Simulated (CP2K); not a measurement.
**SnCl2F2 (SMILES [F][Sn]([F])([Cl])[Cl]) at AM1**

Aim: the vertical ionisation energy of SnCl2F2 at AM1, from 2 runs. 

The calculation is run with CP2K 2026.2.

6 further runs of the same task are left out: 4 that didn't finish, 2 set aside as unsound or not needed.

## Step 1: Starting point

SnCl2F2 has 5 atoms, charge 0, and is taken as a singlet. SMILES: `[F][Sn]([F])([Cl])[Cl]`. The coordinates come from a PBE0-D4/def2-TZVP relaxation.

Bond lengths: F1–Sn2 1.887 Å, Sn2–F3 1.887 Å, Sn2–Cl4 2.271 Å, Sn2–Cl5 2.271 Å. Angles: F1–Sn2–F3 105.5°, F1–Sn2–Cl4 109.3°, F1–Sn2–Cl5 109.3°, F3–Sn2–Cl4 109.2°, F3–Sn2–Cl5 109.2°, Cl4–Sn2–Cl5 114.0°.

## Step 2: A single-point energy at AM1

File gas.inp:

```
&GLOBAL
  PROJECT_NAME gas
  RUN_TYPE ENERGY
  PRINT_LEVEL MEDIUM
&END GLOBAL

&FORCE_EVAL
  METHOD QUICKSTEP
  &DFT
    &QS
      METHOD AM1
      EPS_DEFAULT 1.0E-10
      &SE
        &COULOMB
          CUTOFF [angstrom] 50
          RC_RANGE [angstrom] 0
        &END COULOMB
        &EXCHANGE
          CUTOFF [angstrom] 50
          RC_RANGE [angstrom] 0
        &END EXCHANGE
      &END SE
    &END QS
    &POISSON
      PERIODIC NONE
      POISSON_SOLVER ANALYTIC
    &END POISSON
    &SCF
      SCF_GUESS ATOMIC
      EPS_SCF 1.0E-06
      MAX_SCF 150
      ADDED_MOS 4
      &DIAGONALIZATION
        ALGORITHM STANDARD
      &END DIAGONALIZATION
      &MIXING
        METHOD DIRECT_P_MIXING
        ALPHA 0.4
      &END MIXING
    &END SCF
    &PRINT
      &MOMENTS
        PERIODIC F
        REFERENCE COM
        MAX_MOMENT 1
      &END MOMENTS
      &MO ON
        ENERGIES T
        OCCUPATION_NUMBERS T
        NDIGITS 6
        &EACH
          QS_SCF 0
        &END EACH
        ADD_LAST NUMERIC
      &END MO
      &HIRSHFELD OFF
      &END HIRSHFELD
    &END PRINT
  &END DFT
  &SUBSYS
    &CELL
      ABC 13.3 13.2 12.9
      PERIODIC NONE
    &END CELL
    &COORD
      F     -0.136000    -0.318500     1.871500
      Sn     0.031600    -0.036600     0.013600
      F      1.509000    -1.080200    -0.523100
      Cl    -1.837700    -0.793000    -1.030000
      Cl     0.483000     2.154700    -0.373400
    &END COORD
    &TOPOLOGY
      &CENTER_COORDINATES
      &END CENTER_COORDINATES
    &END TOPOLOGY
  &END SUBSYS
&END FORCE_EVAL
```

Started as:

```
$ OMP_NUM_THREADS=1 cp2k.psmp gas.inp > gas.out
```

The program printed:

```text
CP2K| version string:                                       CP2K version 2026.2
[...]
 GLOBAL| Method name                                                        CP2K
[...]
 GLOBAL| Run type                                                         ENERGY
[...]
                             - Atoms:                                          5
[...]
                             - Spherical basis functions:                     20
[...]
 Number of electrons:                                                         32
[...]
     1 P_Mix/Diag. 0.40E+00    0.0     0.74551323       -63.0584884957 -6.31E+01
[...]
    17 DIIS/Diag.  0.11E-06    0.0     0.00000020       -66.2583983769 -3.48E-12
  *** SCF run converged in    17 steps ***
  Core-core repulsion energy [eV]:                           1903.33558510254693
  Core Hamiltonian energy [eV]:                             -3056.70296419868737
  Two-electron integral energy [eV]:                        -1299.23066571499339
  Electronic energy [eV]:                                   -3706.31829705618429
  Total energy [eV]:                                        -1802.98271195363759
  Atomic reference energy [eV]:                              1796.95021637098398
  Heat of formation [kcal/mol]:                              -139.11266395137341
[...]
 SE_DIPOLE| Moment [Debye]          0.27396799      -0.27730141       0.27557897
 SE_DIPOLE| Derivative [a.u.]       0.00000000       0.00000000       0.00000000
 ENERGY| Total FORCE_EVAL ( QS ) energy [hartree]            -66.258398376870048
[...]
```


## Step 3: The doublet cation

File mol.inp:

```
&force_eval
    method QUICKSTEP
    &dft
        charge 1
        multiplicity 2
        lsd T
        &qs
            method AM1
            eps_default 1.0E-10
            &se
                &coulomb
                    cutoff [angstrom] 50
                    rc_range [angstrom] 0
                &end coulomb
                &exchange
                    cutoff [angstrom] 50
                    rc_range [angstrom] 0
                &end exchange
            &end se
        &end qs
        # cluster boundary conditions
        &poisson
            periodic NONE
            poisson_solver ANALYTIC
        &end poisson
        # self-consistent field
        &scf
            scf_guess ATOMIC
            eps_scf 1.0E-06
            max_scf 150
            added_mos 4
            &diagonalization
                algorithm STANDARD
            &end diagonalization
            &mixing
                method DIRECT_P_MIXING
                alpha 0.4
            &end mixing
        &end scf
        &print
            &moments
                periodic F
                reference COM
                max_moment 1
            &end moments
            &mo ON
                energies T
                occupation_numbers T
                ndigits 6
                &each
                    qs_scf 0
                &end each
                add_last NUMERIC
            &end mo
            &hirshfeld OFF
            &end hirshfeld
        &end print
    &end dft
    &subsys
        &cell
            abc [angstrom] 13.3 13.2 12.9
            periodic NONE
        &end cell
        &coord
            F     -0.136000    -0.318500     1.871500
            Sn     0.031600    -0.036600     0.013600
            F      1.509000    -1.080200    -0.523100
            Cl    -1.837700    -0.793000    -1.030000
            Cl     0.483000     2.154700    -0.373400
        &end coord
        &topology
            &center_coordinates
            &end center_coordinates
        &end topology
    &end subsys
&end force_eval
&global
    project mol
    run_type ENERGY
    print_level MEDIUM
&end global
```

Started as:

```
$ OMP_NUM_THREADS=1 cp2k.psmp mol.inp > mol.out
```

The program printed:

```text
CP2K| version string:                                       CP2K version 2026.2
[...]
 GLOBAL| Method name                                                        CP2K
[...]
 GLOBAL| Run type                                                         ENERGY
[...]
                             - Atoms:                                          5
[...]
                             - Spherical basis functions:                     20
[...]
 Number of electrons:                                                         16
[...]
     1 P_Mix/Diag. 0.40E+00    0.0     0.37832507       -62.3145540739 -6.23E+01
[...]
    45 DIIS/Diag.  0.49E-06    0.0     0.00000008       -65.8006148550 -5.94E-12
  *** SCF run converged in    45 steps ***
  Core-core repulsion energy [eV]:                           1903.33558510254693
  Core Hamiltonian energy [eV]:                             -2973.74248837134519
  Two-electron integral energy [eV]:                        -1440.23777109446564
  Electronic energy [eV]:                                   -3693.86137391857801
  Total energy [eV]:                                        -1790.52578881603085
  Atomic reference energy [eV]:                              1796.95021637098398
  Heat of formation [kcal/mol]:                               148.15083066152599
[...]
 SE_DIPOLE| Moment [Debye]          2.06333001      -2.08856033       2.08114971
 SE_DIPOLE| Derivative [a.u.]       0.00000000       0.00000000       0.00000000
 ENERGY| Total FORCE_EVAL ( QS ) energy [hartree]            -65.800614854970803
[...]
```


## Step 4: What came out

At AM1:

| quantity | value |
| --- | --- |
| singlet SnCl2F2: total energy | -66.25840 Eh |
| singlet SnCl2F2: dipole moment | 0.48 D |
| singlet SnCl2F2: HOMO energy | -12.92 eV |
| singlet SnCl2F2: LUMO energy | -3.18 eV |
| singlet SnCl2F2: HOMO–LUMO gap | 9.75 eV |
| singlet SnCl2F2: heat of formation | -139.1 kcal/mol |
| doublet cation: total energy | -65.80061 Eh |
| doublet cation: HOMO energy (highest over α and β) | -17.34 eV |
| doublet cation: LUMO energy (lowest over α and β) | -11.88 eV |
| doublet cation: heat of formation | 148.2 kcal/mol |
| vertical ionisation energy (to the doublet cation) | 12.457 eV |

**Reading.** The vertical ionisation energy comes to 12.46 eV (1202 kJ/mol).

Of two timed runs behind this (inputs of 5 atoms), the shorter needed 0.26 s of wall time and the longer 0.34 s, on one thread of Arm Neoverse V1. The hosts were shared with other jobs, which can slow a run.
